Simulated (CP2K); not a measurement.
**C2H7NSi (SMILES C=N[SiH2]C) at 4 levels**

Wanted: a comparison of 4 runs (B3LYP/6-31G*, PBE/TZV2P-MOLOPT-PBE-GTH, PBE0/TZV2P-MOLOPT-PBE0-GTH, revPBE-D3(BJ)/TZV2P-MOLOPT-PBE-GTH) of C2H7NSi. 

Program for the calculation: CP2K 2026.2.

3 further runs of the same task are left out: 1 that didn't finish, 2 set aside as unsound or not needed. Runs told in other sessions of the task aren't counted.

## 1. The molecule

The species is C2H7NSi (11 atoms), meant as a singlet with charge 0. As SMILES, `C=N[SiH2]C`. The shape is that of a PBE0-D4/def2-TZVP optimisation. This is one conformer, not always the lowest.

Bond lengths: C1–N2 1.257 Å, N2–Si3 1.747 Å, Si3–C4 1.862 Å, C1–H5 1.097 Å, C1–H6 1.103 Å, Si3–H7 1.497 Å, Si3–H8 1.486 Å, C4–H9 1.092 Å, C4–H10 1.093 Å, C4–H11 1.092 Å. Some angles: C1–N2–Si3 124.0°, N2–Si3–C4 108.8°, N2–C1–H5 120.4°, N2–C1–H6 124.2°, N2–Si3–H7 110.9°, N2–Si3–H8 106.9°, C4–Si3–H7 110.6°, C4–Si3–H8 110.8°, Si3–C4–H9 110.4°, Si3–C4–H10 110.6°.

## 2. A single-point energy at B3LYP/6-31G(d) (spherical functions) (run 1)

molecule.xyz reads:

```xyz
11

C     -0.763200     2.027200     0.389900
N     -0.749500     1.001600    -0.336400
Si    -0.379200    -0.602800     0.247400
C      1.068600    -1.271000    -0.713200
H     -0.997700     3.009000    -0.039500
H     -0.550300     2.023600     1.471900
H     -0.075100    -0.581600     1.713400
H     -1.590400    -1.434700     0.023400
H      0.849500    -1.270200    -1.783000
H      1.292800    -2.296000    -0.407900
H      1.959900    -0.662200    -0.545500
```

qs.inp reads:

```
&FORCE_EVAL
    METHOD Quickstep
    &DFT
        BASIS_SET_FILE_NAME ./6_31gs.basis
        POTENTIAL_FILE_NAME POTENTIAL
        # Quickstep
        &QS
            METHOD GAPW
            EPS_DEFAULT 1.0E-10
        &END QS
        &MGRID
            CUTOFF 280
            REL_CUTOFF 50
            NGRIDS 4
        &END MGRID
        &POISSON
            PERIODIC NONE
            POISSON_SOLVER MULTIPOLE
        &END POISSON
        # SCF settings
        &SCF
            SCF_GUESS ATOMIC
            EPS_SCF 1.0E-07
            MAX_SCF 150
            ADDED_MOS 5
            &DIAGONALIZATION
                ALGORITHM STANDARD
            &END DIAGONALIZATION
            &MIXING
                METHOD DIRECT_P_MIXING
                ALPHA 0.4
            &END MIXING
        &END SCF
        &XC
            &XC_FUNCTIONAL
                &HYB_GGA_XC_B3LYP
                &END HYB_GGA_XC_B3LYP
            &END XC_FUNCTIONAL
            # exact exchange
            &HF
                FRACTION 0.2
                &SCREENING
                    EPS_SCHWARZ 1.0E-10
                &END SCREENING
                &MEMORY
                    MAX_MEMORY 1050
                &END MEMORY
            &END HF
        &END XC
        &PRINT
            &MOMENTS
                PERIODIC F
                REFERENCE COM
                MAX_MOMENT 1
            &END MOMENTS
            &MO ON
                ENERGIES T
                OCCUPATION_NUMBERS T
                NDIGITS 6
                &EACH
                    QS_SCF 0
                &END EACH
                ADD_LAST NUMERIC
            &END MO
            &LOWDIN ON
            &END LOWDIN
            &HIRSHFELD OFF
            &END HIRSHFELD
            &MO_MOLDEN ON
                NDIGITS 8
            &END MO_MOLDEN
        &END PRINT
    &END DFT
    &SUBSYS
        &CELL
            ABC 10.6 12.3 10.5
            PERIODIC NONE
        &END CELL
        &TOPOLOGY
            COORD_FILE_NAME molecule.xyz
            COORD_FILE_FORMAT XYZ
            &CENTER_COORDINATES
            &END CENTER_COORDINATES
        &END TOPOLOGY
        &KIND C
            BASIS_SET 6-31Gs
            POTENTIAL ALL
            LEBEDEV_GRID 194
            RADIAL_GRID 100
        &END KIND
        &KIND N
            BASIS_SET 6-31Gs
            POTENTIAL ALL
            LEBEDEV_GRID 194
            RADIAL_GRID 100
        &END KIND
        &KIND Si
            BASIS_SET 6-31Gs
            POTENTIAL ALL
            LEBEDEV_GRID 194
            RADIAL_GRID 100
        &END KIND
        &KIND H
            BASIS_SET 6-31Gs
            POTENTIAL ALL
            LEBEDEV_GRID 194
            RADIAL_GRID 100
        &END KIND
    &END SUBSYS
&END FORCE_EVAL
&GLOBAL
    PROJECT_NAME qs
    RUN_TYPE ENERGY
    PRINT_LEVEL MEDIUM
&END GLOBAL
```

The run is started by

```bash
$ OMP_NUM_THREADS=1 cp2k.psmp -i qs.inp -o qs.out
```

Log:

```text
CP2K| version string:                                       CP2K version 2026.2
[...]
 GLOBAL| Method name                                                        CP2K
[...]
 GLOBAL| Run type                                                         ENERGY
[...]
 DFT| Spin restricted Kohn-Sham (RKS) calculation                            RKS
 DFT| Multiplicity                                                             1
[...]
 DFT| Charge                                                                   0
[...]
 FUNCTIONAL| HYB_GGA_XC_B3LYP:
[...]
 QS| Method:                                                                GAPW
[...]
 QS| Density cutoff [a.u.]:                                                140.0
[...]
 QS| Relative density cutoff [a.u.]:                                        25.0
[...]
                             - Atoms:                                         11
[...]
                             - Spherical basis functions:                     74
[...]
 Number of electrons:                                                         40
[...]
     1 P_Mix/Diag. 0.40E+00    6.3     0.51422323      -425.2151242988 -4.25E+02
[...]
    17 DIIS/Diag.  0.13E-06    2.4     0.00000003      -424.6627060846  5.12E-13
  *** SCF run converged in    17 steps ***
[...]
  Overlap energy of the core charge distribution:               0.00000672926408
  Self energy of the core charge distribution:               -241.55879493810033
  Core Hamiltonian energy:                                   -180.21756624014003
  Hartree energy:                                              78.25554651964138
  Exchange-correlation energy:                                -11.92919556039466
  Hartree-Fock Exchange energy:                                -7.96768374496468
[...]
 ENERGY| Total FORCE_EVAL ( QS ) energy [hartree]           -424.662706084636341
[...]
```

Run time: 45 s. Hardware: 1 thread of AMD EPYC 7B13 (Zen 3), shared host; peak memory 0.75 GiB.

## 3. A single-point energy at PBE/TZV2P-MOLOPT-PBE-GTH (core potential) (run 2)

gas.inp reads:

```
&GLOBAL
  PROJECT gas
  RUN_TYPE ENERGY
  PRINT_LEVEL MEDIUM
&END

&FORCE_EVAL
  METHOD QUICKSTEP
  &DFT
    BASIS_SET_FILE_NAME BASIS_MOLOPT_UZH
    POTENTIAL_FILE_NAME POTENTIAL_UZH
    CHARGE 0
    MULTIPLICITY 1
    &QS
      METHOD GPW
      EPS_DEFAULT 1.0E-10
    &END
    &MGRID
      CUTOFF 400
      REL_CUTOFF 50
      NGRIDS 4
    &END
    &POISSON
      PERIODIC NONE
      POISSON_SOLVER MULTIPOLE
    &END
    &SCF
      SCF_GUESS ATOMIC
      EPS_SCF 1.0E-06
      MAX_SCF 100
      ADDED_MOS 10
      &DIAGONALIZATION
        ALGORITHM STANDARD
      &END
      &MIXING
        METHOD PULAY_MIXING
        ALPHA 0.2
        NBUFFER 4
      &END
    &END
    &XC
      &XC_FUNCTIONAL PBE
      &END
    &END
    &PRINT
      &MOMENTS
        PERIODIC F
        REFERENCE COM
        MAX_MOMENT 1
      &END
      &MO ON
        ENERGIES T
        OCCUPATION_NUMBERS T
        NDIGITS 6
        &EACH
          QS_SCF 0
        &END
        ADD_LAST NUMERIC
      &END
      &HIRSHFELD OFF
      &END
    &END
  &END
  &SUBSYS
    &CELL
      ABC [angstrom] 10.6 12.3 10.5
      PERIODIC NONE
    &END
    &COORD
      C      4.352050     7.820700     5.674700
      N      4.365750     6.795100     4.948400
      Si     4.736050     5.190700     5.532200
      C      6.183850     4.522500     4.571600
      H      4.117550     8.802500     5.245300
      H      4.564950     7.817100     6.756700
      H      5.040150     5.211900     6.998200
      H      3.524850     4.358800     5.308200
      H      5.964750     4.523300     3.501800
      H      6.408050     3.497500     4.876900
      H      7.075150     5.131300     4.739300
    &END
    &KIND C
      BASIS_SET TZV2P-MOLOPT-PBE-GTH-q4
      POTENTIAL GTH-PBE-q4
    &END
    &KIND N
      BASIS_SET TZV2P-MOLOPT-PBE-GTH-q5
      POTENTIAL GTH-PBE-q5
    &END
    &KIND Si
      BASIS_SET TZV2P-MOLOPT-PBE-GTH-q4
      POTENTIAL GTH-PBE-q4
    &END
    &KIND H
      BASIS_SET TZV2P-MOLOPT-PBE-GTH-q1
      POTENTIAL GTH-PBE-q1
    &END
  &END
&END
```

The run is started by

```bash
$ OMP_NUM_THREADS=1 cp2k.psmp -i gas.inp -o gas.out
```

Log:

```text
CP2K| version string:                                       CP2K version 2026.2
[...]
 GLOBAL| Method name                                                        CP2K
[...]
 GLOBAL| Run type                                                         ENERGY
[...]
 DFT| Spin restricted Kohn-Sham (RKS) calculation                            RKS
 DFT| Multiplicity                                                             1
[...]
 DFT| Charge                                                                   0
[...]
 FUNCTIONAL| PBE:
 QS| Method:                                                                 GPW
[...]
 QS| Density cutoff [a.u.]:                                                200.0
[...]
 QS| Relative density cutoff [a.u.]:                                        25.0
[...]
                             - Atoms:                                         11
[...]
                             - Spherical basis functions:                    214
[...]
 Number of electrons:                                                         24
[...]
     1 NoMix/Diag. 0.20E+00    2.5     0.81122819       -28.7618921839 -2.88E+01
[...]
    31 Pulay/Diag. 0.20E+00    3.0     0.00000080       -29.3921585267 -3.16E-06
  *** SCF run converged in    31 steps ***
[...]
  Overlap energy of the core charge distribution:               0.00000205993749
  Self energy of the core charge distribution:                -71.61346399024859
  Core Hamiltonian energy:                                     21.35762277064132
  Hartree energy:                                              30.57539281854494
  Exchange-correlation energy:                                 -9.71171218561540
  Total energy:                                               -29.39215852674025
[...]
 ENERGY| Total FORCE_EVAL ( QS ) energy [hartree]            -29.392158526740250
[...]
```

It took 90 s on 1 thread of AMD EPYC 7B13 (Zen 3), shared host; peak memory 1.4 GiB.

## 4. A single-point energy at PBE0/TZV2P-MOLOPT-PBE0-GTH (core potential) (run 3)

gas.inp reads:

```
&GLOBAL
   PROJECT gas
   RUN_TYPE ENERGY
   PRINT_LEVEL MEDIUM
&END
&FORCE_EVAL
   METHOD QUICKSTEP
   &DFT
      BASIS_SET_FILE_NAME BASIS_MOLOPT_UZH
      BASIS_SET_FILE_NAME BASIS_ADMM_UZH
      POTENTIAL_FILE_NAME POTENTIAL_UZH
      CHARGE 0
      MULTIPLICITY 1
      &QS
         METHOD GPW
         EPS_DEFAULT 1.0E-10
      &END
      # plane-wave cutoff in Ry
      &MGRID
         CUTOFF 400
         REL_CUTOFF 50
         NGRIDS 4
      &END
      # no periodic images
      &POISSON
         PERIODIC NONE
         POISSON_SOLVER MULTIPOLE
      &END
      &SCF
         SCF_GUESS ATOMIC
         EPS_SCF 1.0E-06
         MAX_SCF 80
         ADDED_MOS 5
         &DIAGONALIZATION
            ALGORITHM STANDARD
         &END
         &MIXING
            METHOD DIRECT_P_MIXING
            ALPHA 0.4
         &END
      &END
      &XC
         &XC_FUNCTIONAL
            &PBE
               SCALE_X 0.75
               SCALE_C 1.0
            &END
         &END
         # exact exchange
         &HF
            FRACTION 0.25
            &SCREENING
               EPS_SCHWARZ 1.0E-09
               SCREEN_ON_INITIAL_P F
            &END
            &INTERACTION_POTENTIAL
               POTENTIAL_TYPE COULOMB
            &END
            &MEMORY
               MAX_MEMORY 1050
            &END
         &END
      &END
      &AUXILIARY_DENSITY_MATRIX_METHOD
         ADMM_TYPE ADMMS
         EXCH_CORRECTION_FUNC PBEX
      &END
      &PRINT
         &MOMENTS
            PERIODIC F
            REFERENCE COM
            MAX_MOMENT 1
         &END
         &MO ON
            ENERGIES T
            OCCUPATION_NUMBERS T
            NDIGITS 6
            &EACH
               QS_SCF 0
            &END
            ADD_LAST NUMERIC
         &END
         &HIRSHFELD OFF
         &END
      &END
   &END
   # structure
   &SUBSYS
      &CELL
         ABC [angstrom] 10.6 12.3 10.5
         PERIODIC NONE
      &END
      &COORD
         SCALED T
         C    0.41057075   0.63582927   0.54044762
         N    0.41186321   0.55244715   0.47127619
         Si   0.44679717   0.42200813   0.52687619
         C    0.58338208   0.36768293   0.43539048
         H    0.38844811   0.71565041   0.49955238
         H    0.43065566   0.63553659   0.64349524
         H    0.47548585   0.42373171   0.66649524
         H    0.33253302   0.35437398   0.50554286
         H    0.56271226   0.36774797   0.33350476
         H    0.60453302   0.28434959   0.46446667
         H    0.66746698   0.41717886   0.45136190
      &END
      &KIND C
         BASIS_SET ORB TZV2P-MOLOPT-PBE0-GTH-q4
         BASIS_SET AUX_FIT admm-tzp-q4
         POTENTIAL GTH-PBE0-q4
      &END
      &KIND N
         BASIS_SET ORB TZV2P-MOLOPT-PBE0-GTH-q5
         BASIS_SET AUX_FIT admm-tzp-q5
         POTENTIAL GTH-PBE0-q5
      &END
      &KIND Si
         BASIS_SET ORB TZV2P-MOLOPT-PBE0-GTH-q4
         BASIS_SET AUX_FIT admm-tzp-q4
         POTENTIAL GTH-PBE0-q4
      &END
      &KIND H
         BASIS_SET ORB TZV2P-MOLOPT-PBE0-GTH-q1
         BASIS_SET AUX_FIT admm-tzp-q1
         POTENTIAL GTH-PBE0-q1
      &END
   &END
&END
```

The run is started by

```bash
$ OMP_NUM_THREADS=1 cp2k.psmp gas.inp > gas.out
```

Log:

```text
CP2K| version string:                                       CP2K version 2026.2
[...]
 GLOBAL| Method name                                                        CP2K
[...]
 GLOBAL| Run type                                                         ENERGY
[...]
 DFT| Spin restricted Kohn-Sham (RKS) calculation                            RKS
 DFT| Multiplicity                                                             1
[...]
 DFT| Charge                                                                   0
[...]
 FUNCTIONAL| PBE:
 QS| Method:                                                                 GPW
[...]
 QS| Density cutoff [a.u.]:                                                200.0
[...]
 QS| Relative density cutoff [a.u.]:                                        25.0
[...]
                             - Atoms:                                         11
[...]
                             - Spherical basis functions:                    214
[...]
 Number of electrons:                                                         24
[...]
     1 P_Mix/Diag. 0.40E+00    8.2     1.35023320       -26.6682637593 -2.67E+01
[...]
  *** SCF run converged in    16 steps ***
[...]
  Overlap energy of the core charge distribution:               0.00000227144921
  Self energy of the core charge distribution:                -71.33507611537125
  Core Hamiltonian energy:                                     21.25034026298414
  Hartree energy:                                              30.39405776772821
  Exchange-correlation energy:                                 -7.48027723034880
  Hartree-Fock Exchange energy:                                -2.23160044947347
  Total energy:                                               -29.40255349303195
[...]
 ENERGY| Total FORCE_EVAL ( QS ) energy [hartree]            -29.402553493031952
[...]
```

Run time: 86 s. Hardware: 1 thread of AMD EPYC 7B13 (Zen 3), shared host; peak memory 1.2 GiB.

## 5. A single-point energy at revPBE-D3(BJ)/TZV2P-MOLOPT-PBE-GTH (core potential) (run 4)

molecule.inp reads:

```
&GLOBAL
  PROJECT molecule
  RUN_TYPE ENERGY
  PRINT_LEVEL MEDIUM
&END GLOBAL

&FORCE_EVAL
  METHOD Quickstep
  &DFT
    BASIS_SET_FILE_NAME BASIS_MOLOPT_UZH
    POTENTIAL_FILE_NAME POTENTIAL_UZH
    CHARGE 0
    MULTIPLICITY 1
    &QS
      METHOD GPW
      EPS_DEFAULT 1.0E-10
    &END QS
    &MGRID
      CUTOFF 400
      REL_CUTOFF 50
      NGRIDS 4
    &END MGRID
    &POISSON
      PERIODIC NONE
      POISSON_SOLVER MULTIPOLE
    &END POISSON
    &SCF
      SCF_GUESS ATOMIC
      EPS_SCF 1.0E-06
      MAX_SCF 80
      ADDED_MOS 10
      &DIAGONALIZATION
        ALGORITHM STANDARD
      &END DIAGONALIZATION
      &MIXING
        METHOD PULAY_MIXING
        ALPHA 0.2
        NBUFFER 4
      &END MIXING
    &END SCF
    &XC
      &XC_FUNCTIONAL
        &PBE
          PARAMETRIZATION REVPBE
        &END PBE
      &END XC_FUNCTIONAL
      &VDW_POTENTIAL
        POTENTIAL_TYPE PAIR_POTENTIAL
        &PAIR_POTENTIAL
          TYPE DFTD3(BJ)
          PARAMETER_FILE_NAME dftd3.dat
          REFERENCE_FUNCTIONAL revPBE
          R_CUTOFF 15
        &END PAIR_POTENTIAL
      &END VDW_POTENTIAL
    &END XC
    # extra output
    &PRINT
      &MOMENTS
        PERIODIC F
        REFERENCE COM
        MAX_MOMENT 1
      &END MOMENTS
      &MO ON
        ENERGIES T
        OCCUPATION_NUMBERS T
        NDIGITS 6
        &EACH
          QS_SCF 0
        &END EACH
        ADD_LAST NUMERIC
      &END MO
      &HIRSHFELD OFF
      &END HIRSHFELD
    &END PRINT
  &END DFT
  # structure
  &SUBSYS
    # vacuum box
    &CELL
      ABC [angstrom] 10.6 12.3 10.5
      PERIODIC NONE
    &END CELL
    &COORD
      C     -0.763200     2.027200     0.389900
      N     -0.749500     1.001600    -0.336400
      Si    -0.379200    -0.602800     0.247400
      C      1.068600    -1.271000    -0.713200
      H     -0.997700     3.009000    -0.039500
      H     -0.550300     2.023600     1.471900
      H     -0.075100    -0.581600     1.713400
      H     -1.590400    -1.434700     0.023400
      H      0.849500    -1.270200    -1.783000
      H      1.292800    -2.296000    -0.407900
      H      1.959900    -0.662200    -0.545500
    &END COORD
    &TOPOLOGY
      &CENTER_COORDINATES
      &END CENTER_COORDINATES
    &END TOPOLOGY
    &KIND C
      BASIS_SET TZV2P-MOLOPT-PBE-GTH-q4
      POTENTIAL GTH-PBE-q4
    &END KIND
    &KIND N
      BASIS_SET TZV2P-MOLOPT-PBE-GTH-q5
      POTENTIAL GTH-PBE-q5
    &END KIND
    &KIND Si
      BASIS_SET TZV2P-MOLOPT-PBE-GTH-q4
      POTENTIAL GTH-PBE-q4
    &END KIND
    &KIND H
      BASIS_SET TZV2P-MOLOPT-PBE-GTH-q1
      POTENTIAL GTH-PBE-q1
    &END KIND
  &END SUBSYS
&END FORCE_EVAL
```

The run is started by

```bash
$ OMP_NUM_THREADS=1 cp2k.psmp -i molecule.inp -o molecule.out
```

Log:

```text
CP2K| version string:                                       CP2K version 2026.2
[...]
 GLOBAL| Method name                                                        CP2K
[...]
 GLOBAL| Run type                                                         ENERGY
[...]
 DFT| Spin restricted Kohn-Sham (RKS) calculation                            RKS
 DFT| Multiplicity                                                             1
[...]
 DFT| Charge                                                                   0
[...]
 FUNCTIONAL| PBE:
[...]
 QS| Method:                                                                 GPW
[...]
 QS| Density cutoff [a.u.]:                                                200.0
[...]
 QS| Relative density cutoff [a.u.]:                                        25.0
[...]
                             - Atoms:                                         11
[...]
                             - Spherical basis functions:                    214
[...]
 Number of electrons:                                                         24
[...]
     1 NoMix/Diag. 0.20E+00    2.8     0.81343189       -28.8246204726 -2.88E+01
[...]
  *** SCF run converged in    31 steps ***
[...]
  Overlap energy of the core charge distribution:               0.00000205993749
  Self energy of the core charge distribution:                -71.61346399024859
  Core Hamiltonian energy:                                     21.41020423309670
  Hartree energy:                                              30.54058109071764
  Exchange-correlation energy:                                 -9.78581820813708
  Dispersion energy:                                           -0.01946616881692
  Total energy:                                               -29.46796098345075
[...]
 ENERGY| Total FORCE_EVAL ( QS ) energy [hartree]            -29.467960983450752
[...]
```

Wall time 95 s (1 thread of AMD EPYC 7B13 (Zen 3), shared host); peak memory 1.4 GiB.

## 6. All runs side by side

| run | level | core potential | scheme | energy (Eh) | dipole moment (D) | HOMO energy (eV) | LUMO energy (eV) | wall time |
| --- | --- | --- | --- | --- | --- | --- | --- | --- |
| 1 | B3LYP/6-31G* (spherical functions) | none | GAPW | -424.662706 | 1.17 | -6.59 | -0.61 | 45 s |
| 2 | PBE/TZV2P-MOLOPT-PBE-GTH (core potential) | GTH-PBE | GPW | -29.392159 | 1.09 | -5.66 | -1.94 | 90 s |
| 3 | PBE0/TZV2P-MOLOPT-PBE0-GTH (core potential) | GTH-PBE0 | GPW | -29.402553 | 1.23 | -7.02 | -0.85 | 86 s |
| 4 | revPBE-D3(BJ)/TZV2P-MOLOPT-PBE-GTH (core potential) | GTH-PBE | GPW | -29.467961 | 1.09 | -5.62 | -1.87 | 95 s |

## 7. What came out

| quantity | value |
| --- | --- |
| run 4: total energy | -29.46796 Eh |
| run 4: dipole moment | 1.09 D |
| run 4: HOMO energy | -5.62 eV |
| run 4: LUMO energy | -1.87 eV |
| run 4: HOMO–LUMO gap | 3.75 eV |
| run 4: dispersion energy | -51.11 kJ/mol |

The dipole moment (its size) runs from 1.09 D (revPBE-D3(BJ)/TZV2P-MOLOPT-PBE-GTH) to 1.23 D (PBE0/TZV2P-MOLOPT-PBE0-GTH). The two ends differ in method and basis. The HOMO–LUMO gap runs from 3.72 eV (PBE/TZV2P-MOLOPT-PBE-GTH) to 6.17 eV (PBE0/TZV2P-MOLOPT-PBE0-GTH). Totals of different functionals can't be ranked against each other. Some runs of one species differ in core potentials or relativity; totals across that change don't compare. All runs together took 5.3 min, the longest 95 s.
